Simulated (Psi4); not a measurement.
**MP3/def2-SVP run of AlGeH4Cl (SMILES [Cl][AlH][GeH3])**

Aim: the vertical singlet–triplet gap of AlGeH4Cl at MP3/def2-SVP, from 2 runs. 

The calculation is run with Psi4 1.11.

## Step 1: Starting point

The species is AlGeH4Cl (7 atoms), meant as a singlet with charge 0. As SMILES, `[Cl][AlH][GeH3]`. Geometry: relaxed at PBE0-D4/def2-TZVP.

Bond lengths: Cl1–Al2 2.102 Å, Al2–Ge3 2.467 Å, Al2–H4 1.580 Å, Ge3–H5 1.540 Å, Ge3–H6 1.540 Å, Ge3–H7 1.540 Å. Angles: Cl1–Al2–Ge3 116.8°, Cl1–Al2–H4 116.5°, Ge3–Al2–H4 126.7°, Al2–Ge3–H5 111.0°, Al2–Ge3–H6 111.0°, Al2–Ge3–H7 112.3°, H5–Ge3–H6 107.2°, H5–Ge3–H7 107.6°, H6–Ge3–H7 107.6°.

## Step 2: A single-point energy at MP3/def2-SVP

The input, alclgeh4.xyz:

```xyz
7
AlClGeH4
Cl    -2.499300    -1.527200    -0.126900
Al    -0.425400    -1.314700     0.144500
Ge     0.501100     0.959800    -0.093300
H      0.379500    -2.632000     0.480000
H      0.225700     1.522500    -1.499900
H     -0.144000     1.926400     0.916800
H      2.023700     0.997300     0.133100
```

The input, run_ase.py:

```python
import numpy as np
from ase.calculators.psi4 import Psi4
from ase.io import read

atoms = read('alclgeh4.xyz')
calc = Psi4(atoms=atoms, method='mp3', basis='def2-SVP', memory='2200MB', num_threads=1, charge=0, multiplicity=1, label='calc')
calc.psi4.set_options({'puream': True, 'e_convergence': 1e-09, 'd_convergence': 1e-08, 'scf_type': 'pk', 'num_frozen_docc': 19, 'mp_type': 'conv'})
atoms.calc = calc

print(f'energy: {atoms.get_potential_energy():.6f} eV')
```

Run with:

```sh
$ python run_ase.py
```

calc.dat:

```text
[...]
  Running in c1 symmetry.
[...]
  Nuclear repulsion =  276.638620203239952
[...]
  Multiplicity = 1
[...]
  Nalpha       = 33
  Nbeta        = 33
[...]
    Number of basis functions: 88
[...]
   @RHF iter   1: -2777.46837317372774   -3.17729e+00   2.42828e-02 ADIIS/DIIS
[...]
   @RHF iter  11: -2778.69438536077405   -5.91172e-12   4.26979e-09 DIIS
[...]
    Orbital Energies [Eh]
    ---------------------
    Doubly Occupied:
       1A   -405.192723     2A   -104.777121     3A    -58.496314
       4A    -52.121314     5A    -46.222425     6A    -46.222221
       7A    -46.222195     8A    -10.541142     9A     -8.015328
      10A     -8.013571    11A     -8.013326    12A     -7.176793
      13A     -5.154692    14A     -5.154591    15A     -5.154370
      16A     -4.930470    17A     -3.248773    18A     -3.247050
      19A     -3.245196    20A     -1.628295    21A     -1.628237
      22A     -1.626159    23A     -1.624590    24A     -1.624558
      25A     -1.072989    26A     -0.729684    27A     -0.571820
      28A     -0.490860    29A     -0.474373    30A     -0.467394
      31A     -0.464652    32A     -0.464464    33A     -0.379692
[...]
  @RHF Final Energy: -2778.69438536077405
   => Energetics <=
    Nuclear Repulsion Energy =            276.6386202032399524
    One-Electron Energy =               -4421.8712460974893474
    Two-Electron Energy =                1366.5382405334753457
    Total Energy =                      -2778.6943853607740493
[...]
 Multipole Moments:
 ------------------------------------------------------------------------------------
     Multipole            Electronic (a.u.)      Nuclear  (a.u.)        Total (a.u.)
 ------------------------------------------------------------------------------------
 L = 1.  Multiply by 2.5417464519 to convert [e a0] to [Debye]
 Dipole X            :          3.3477216           -2.8520298            0.4956918
 Dipole Y            :          5.5179993           -5.5384974           -0.0204981
 Dipole Z            :         -0.4126212            0.4896396            0.0770185
 Magnitude           :                                                    0.5020582
[...]
	SCS-MP2 Total Energy (a.u.)        : -2779.11424800337636
	SOS-MP2 Total Energy (a.u.)        : -2779.10928235182337
[...]
	SOS-PI-MP2 Total Energy (a.u.)     : -2779.14119750498094
[...]
	MP2 Total Energy (a.u.)            : -2779.12417930648144
[...]
	SCS-MP3 Total Energy (a.u.)        : -2779.11993152775767
[...]
	MP3 Total Energy (a.u.)            : -2779.14691340400668
[...]
```

Standard output:

```text
energy: -75624.439479 eV
```

Run time: 9 s. Hardware: 1 thread of Intel Xeon Platinum 8259CL at 2.50GHz (Skylake/Cascade Lake), shared host; peak memory 0.52 GiB.

## Step 3: The triplet

The input, alclgeh4.json:

```json
{
  "schema_name": "qcschema_input",
  "schema_version": 1,
  "molecule": {
    "schema_name": "qcschema_molecule",
    "schema_version": 2,
    "symbols": ["Cl", "Al", "Ge", "H", "H", "H", "H"],
    "geometry": [-4.7229925, -2.88598974, -0.23980625, -0.80388949, -2.48442294, 0.27306543, 0.94694176, 1.81375913, -0.17631145, 0.71715106, -4.97375916, 0.90706854, 0.42651119, 2.87710802, -2.83440021, -0.27212056, 3.64036841, 1.73250091, 3.82423876, 1.88462386, 0.25152255],
    "molecular_charge": 0,
    "molecular_multiplicity": 3,
    "fix_symmetry": "c1",
    "fix_com": true,
    "fix_orientation": true
  },
  "driver": "energy",
  "model": {
    "method": "mp3",
    "basis": "def2-SVP"
  },
  "keywords": {
    "reference": "uhf",
    "puream": true,
    "e_convergence": 1e-09,
    "d_convergence": 1e-08,
    "scf_type": "pk",
    "num_frozen_docc": 19,
    "maxiter": 100,
    "mp_type": "conv"
  }
}
```

Run with:

```sh
$ psi4 --qcschema alclgeh4.json -n 1 --memory 2200MB
```

stdout:

```text
[...]
  Running in c1 symmetry.
[...]
  Nuclear repulsion =  276.638620393276597
[...]
  Multiplicity = 3
[...]
  Nalpha       = 34
  Nbeta        = 32
[...]
    Number of basis functions: 88
[...]
   @UHF iter   1: -2777.20079487954536   -2.90971e+00   2.44507e-02 ADIIS/DIIS
[...]
   @UHF iter  19: -2778.54182201423555   -3.63798e-12   6.77567e-09 DIIS
[...]
   @S^2 Observed:                2.007156981E+00
[...]
    Orbital Energies [Eh]
    ---------------------
    Alpha Occupied:
       1A   -405.267560     2A   -104.763992     3A    -58.483623
       4A    -52.194886     5A    -46.298104     6A    -46.295091
       7A    -46.294987     8A    -10.527714     9A     -8.002208
      10A     -8.000646    11A     -8.000241    12A     -7.252739
      13A     -5.237206    14A     -5.227190    15A     -5.226612
      16A     -4.921216    17A     -3.243318    18A     -3.241151
      19A     -3.235472    20A     -1.706991    21A     -1.706373
      22A     -1.703791    23A     -1.696753    24A     -1.696498
      25A     -1.061799    26A     -0.808131    27A     -0.593766
      28A     -0.531981    29A     -0.529029    30A     -0.487603
      31A     -0.477258    32A     -0.462021    33A     -0.429404
      34A     -0.216572
[...]
  @UHF Final Energy: -2778.54182201423555
   => Energetics <=
    Nuclear Repulsion Energy =            276.6386203932765966
    One-Electron Energy =               -4419.7165561301881098
    Two-Electron Energy =                1364.5361137226766459
    Total Energy =                      -2778.5418220142355494
  UHF NO Occupations:
  HONO-2 :   32  A 1.9981961
  HONO-1 :   33  A 1.0000000
[...]
 Multipole Moments:
 ------------------------------------------------------------------------------------
     Multipole            Electronic (a.u.)      Nuclear  (a.u.)        Total (a.u.)
 ------------------------------------------------------------------------------------
 L = 1.  Multiply by 2.5417464519 to convert [e a0] to [Debye]
 Dipole X            :         56.8052252          -55.7435191            1.0617061
 Dipole Y            :         21.1744129          -19.8906905            1.2837224
 Dipole Z            :          6.0565513           -6.1121303           -0.0555790
 Magnitude           :                                                    1.6668090
[...]
	SCS-MP2 Total Energy (a.u.)        : -2778.94787115298368
	SOS-MP2 Total Energy (a.u.)        : -2778.94163989207709
[...]
	SOS-PI-MP2 Total Energy (a.u.)     : -2778.97239511344969
[...]
	MP2 Total Energy (a.u.)            : -2778.96033367479777
[...]
	SCS-MP3 Total Energy (a.u.)        : -2778.95367159029956
[...]
	MP3 Total Energy (a.u.)            : -2778.98353542406130
[...]
```

The result, in JSON:

```text
{
 "driver": "energy",
 "model": {
  "method": "mp3",
  "basis": "def2-SVP"
 },
 "success": true,
 "return_result": -2778.9835354240613,
 "properties": {
  "calcinfo_nbasis": 88,
  "calcinfo_nmo": 88,
  "calcinfo_nalpha": 34,
  "calcinfo_nbeta": 32,
  "calcinfo_natom": 7,
  "nuclear_repulsion_energy": 276.6386203932766,
  "return_energy": -2778.9835354240613,
  "scf_one_electron_energy": -4419.716556130188,
  "scf_two_electron_energy": 1364.5361137226766,
  "scf_dipole_moment": [1.0617061302058275, 1.2837224155473912, -0.05557895259562429],
  "scf_total_energy": -2778.5418220142355,
  "scf_iterations": 19,
  "mp2_same_spin_correlation_energy": -0.11095944683809231,
  "mp2_opposite_spin_correlation_energy": -0.30755221372429936,
  "mp2_singles_energy": 0.0,
  "mp2_doubles_energy": -0.41851166056239164,
  "mp2_correlation_energy": -0.418511660562217,
  "mp2_total_energy": -2778.9603336747978
 }
}
```

Run time: 15 s. Hardware: 1 thread of Intel Xeon Platinum 8259CL at 2.50GHz (Skylake/Cascade Lake), shared host; peak memory 0.5 GiB.

## Step 4: Summary of results

At MP3/def2-SVP, 19 core orbitals frozen:

```
                                                           quantity           value
                                              singlet: total energy  -2779.14691 Eh
                       singlet: HOMO energy (Hartree–Fock orbitals)       -10.33 eV
                       singlet: LUMO energy (Hartree–Fock orbitals)         0.87 eV
                     singlet: HOMO–LUMO gap (Hartree–Fock orbitals)        11.21 eV
              singlet: correlation energy (19 core orbitals frozen)      -452.5 mEh
                                              triplet: total energy  -2778.98354 Eh
triplet: HOMO energy (Hartree–Fock orbitals) (highest over α and β)        -5.89 eV
 triplet: LUMO energy (Hartree–Fock orbitals) (lowest over α and β)        -2.61 eV
              triplet: correlation energy (19 core orbitals frozen)      -441.7 mEh
                         triplet: ⟨S²⟩ of the reference determinant           2.007
                   vertical energy of the triplet above the singlet        4.446 eV
```

What this shows: At this shape the triplet lies 4.45 eV (429 kJ/mol) above the singlet.
